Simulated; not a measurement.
MoSe:

```xyz
2
Lattice="0.0000 2.8929 2.8929 2.8929 0.0000 2.8929 2.8929 2.8929 0.0000" Properties=species:S:1:pos:R:3 pbc="T T T"
Mo    0.0000    0.0000    0.0000
Se    2.8929    2.8929    2.8929
```

The cell was built by a generator and needn't be a form met in nature.

| Quantity | Value |
| --- | --- |
| Program | unnamed code |
| Task | relaxation of cell and atoms |
| Functional | HSE06 |
| Potentials or basis | built-in PAW |
| Cutoff | 420 eV (not typed: the program's choice for these potentials) |
| k mesh | 4 × 4 × 4 |
| Occupations | fermi-dirac, width 0.05 eV |
| Spin | no spin polarisation |

At the start: volume 24.21 Å³/atom.

Q: How do energy, volume and symmetry change on relaxing?

A: It ends after 6 steps and the volume is 17.06 Å³/atom (-29.6 %); space group Fm-3m (No. 225, to 0.05 Å).

The path:
```csv
step,energy change (eV),largest force (eV/Å),volume (Å³)
1,0.0000,0.0000,48.42
2,-0.9490,0.0000,41.68
3,-1.4886,0.0000,35.72
4,-1.5142,0.0000,33.34
5,-1.5235,0.0000,34.11
6,-1.5218,0.0000,34.11
```

Final structure:
```xyz
2
Lattice="0.0000 2.5741 2.5741 2.5741 0.0000 2.5741 2.5741 2.5741 0.0000" Properties=species:S:1:pos:R:3 pbc="T T T"
Mo    0.0000    0.0000    0.0000
Se    2.5741    2.5741    2.5741
```

Caveat: the k mesh is coarse (spacing up to 0.47 Å⁻¹), so the values aren't converged, least of all with exact exchange; the volume moved by over 15 %; the plane-wave basis is chosen anew once the cell has moved, so the energies of steps on either side of that aren't comparable; the PAW data sets come from PBE, with cores solved anew for the run's functional, which leaves a small shift of forces and pressure.

Time and hardware: the HSE06 cell relaxation behind this (2 atoms in its input) took 2.3 min of wall time on one NVIDIA H100 GPU, with 2 threads of AMD EPYC 7R13 (Zen 3). The host was shared with other jobs. The program was a development build.
